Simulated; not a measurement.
# Ni2Te: a trial structure relaxed, part 2 of 2

Where does Ni2Te go from the start given, CaC2 type (I4/mmm, No. 139)?

DFT PBE, scalar-relativistic, plane waves, PAW.

### Step 4. The relaxation

File input.yaml:

```yaml
crystal:
  lattice:
    - [-1.7171297446, 1.7171297446, 3.7613671235]
    - [1.7171297446, -1.7171297446, 3.7613671235]
    - [1.7171297446, 1.7171297446, -3.7613671235]
  atoms:
    - { symbol: Ni, position: [0.6697467026, 0.6697467026, 0.0] }
    - { symbol: Ni, position: [0.3302532974, 0.3302532974, 0.0] }
    - { symbol: Te, position: [0.0, 0.0, 0.0] }
basis:
  ecutwfc: 420
kpoints:
  mp_grid: { grid: [18, 18, 18] }
hamiltonian:
  xc: pbe
scf:
  occupations: { method: gaussian, width: 0.1 }
output:
  forces: true
  stress: true
  eigenvalues: true
relax:
  adjacent_minimum: "off"
  f_tol: 0.01
  max_steps: 80
  cell: { stress_tol: 0.05 }
```

Started as:

```sh
$ dft run input.yaml --threads 1 --pin off --max-ram 2560MiB --backend cpu --events-out ev --progress --plain --runs-dir out
```

What it wrote, cut to the lines that bear on the results:

```text
Warning: RAYON_NUM_THREADS=1 ignored (pool sized by the plan → 1); use --threads N
[...]
Pseudopotentials: kind: paw
Pseudopotential: Ni, paw, valence charge 18, recommended cutoff 420 eV (normal), Ni.paw
Pseudopotential: Te, paw, valence charge 16, recommended cutoff 420 eV (normal), Te.paw
Functional definition: PBE
[...]
Crystal: 3 atoms, lattice volume = 44.362 Å³
Basis set: ecut = 420 eV, 853 PW (Γ), exchange–correlation on 60×60×60 points (8 copies of the dense FFT grid, shifted against one another)
Bands: 32, of which v1, the nominal top of the filled ones, is band 26 counted from 1 (25 counted from 0)
Symmetry: 16 space group operations
Space group: I4/mmm (ITA 139), of the structure as read, at distance tolerance 3.5e-5 Å
k-points: 480 of 5832
[...]
SCF iter   1: F=—  HF=-18659.255298 eV  |F-HF|=—  |Δ(HF+E_count)|=         —  Δρ=9.55e-3  dr2=2.45e-2  ethr=1.77e-3  ⟨swp⟩=5.4  Hψ=60353  notcnv=0  defer=16
[...]
  atom   3  Te    -0.00000000     0.00000000     0.00000000
[...]
--- Stress (GPa, compression-positive) ---
       -0.001112       0.000000      -0.000000
        0.000000      -0.001112      -0.000000
        0.000000       0.000000      -0.004430
  P = ⅓ Tr σ = -0.0022 GPa (-0.022 kbar)
--- Band table (eV; the first three rows and the last of 480) ---
[...]
--- Relaxed structure (3 steps of the walk, 3 accepted, 1 SCFs on fresh bases) ---
  F+E_penalty+E_count = -18659.25139331 eV   max|allowed force component| = 2.911e-5 eV/Å   (the final SCF, on the basis selected at the relaxed cell)
  cell:  # Å, volume = 44.3907 Å³
    - [-1.7181937581779179, 1.7181937581779179, 3.759131379305106]
    - [1.7181937581779179, -1.7181937581779179, 3.759131379305106]
    - [1.7181937581779179, 1.7181937581779179, -3.759131379305106]
  atoms:
    - { symbol: Ni, position: [0.6696138564585822, 0.6696138564585822, 1.2345363857398263e-35] }
    - { symbol: Ni, position: [0.330386143541418, 0.330386143541418, 1.1429660174214646e-35] }
    - { symbol: Te, position: [4.80411393378621e-21, 4.804113933786203e-21, -2.3658715884559875e-35] }
```

Wall time 2.4 min (1 thread of Arm Neoverse V2, shared host); peak memory 0.76 GiB.

Step by step:

```csv
step,energy from step 1 (eV/cell),largest force component (eV/Å),pressure (GPa),volume (Å³)
1,0.0000,0.0092,0.04,44.36
2,0.0000,0.0052,-0.02,44.39
3,0.0000,0.0000,0.00,44.39
4,0.0000,0.0000,0.00,44.39
```

Step 1 is the start. Step 4 repeats the geometry before it on a plane-wave basis chosen anew for that cell, so its energy need not be comparable with the rows above.

Lengths and angles in the start's conventional setting:

|  | before | after | change |
| --- | --- | --- | --- |
| a (Å) | 3.434 | 3.436 | +0.1 % |
| b (Å) | 3.434 | 3.436 | +0.1 % |
| c (Å) | 7.523 | 7.518 | -0.1 % |
| volume (Å³/atom) | 14.79 | 14.80 | +0.1 % |
| shortest distance (Å) | 2.484 | 2.484 | 0.0 % |
| space group (0.01 Å) | I4/mmm | I4/mmm | same |

The run keeps the 16 symmetry operations of the start, so it could not have lowered the symmetry.

### Step 5. Results

The summary covers parts 1 to 2. Changes of volume or cell count from the first structure of part 1.

Formation energies count from the elements, computed with the same settings in runs not shown here.

| quantity | value |
| --- | --- |
| cell (conventional) | a = 3.436 Å, b = 3.436 Å, c = 7.518 Å, α = 90.00°, β = 90.00°, γ = 90.00° |
| space group | I4/mmm (No. 139) |
| volume | 14.80 Å³/atom |
| gap on the mesh | none (metal) |
| formation energy from the elements | +0.051 eV/atom |

What this shows: The space group stayed I4/mmm, and from the first guess the volume went from 18.38 to 14.80 Å³/atom. The formation energy of +0.05 eV/atom is positive, so the elements lie lower than this structure; another structure of the compound can lie lower. Spin-orbit coupling is left out for Te. Some metallic runs here have no spin polarisation while others do, so their energies compare only roughly. Where forces pass 15 eV/Å atoms stand far too close, the PAW spheres overlap strongly and those numbers are rough.
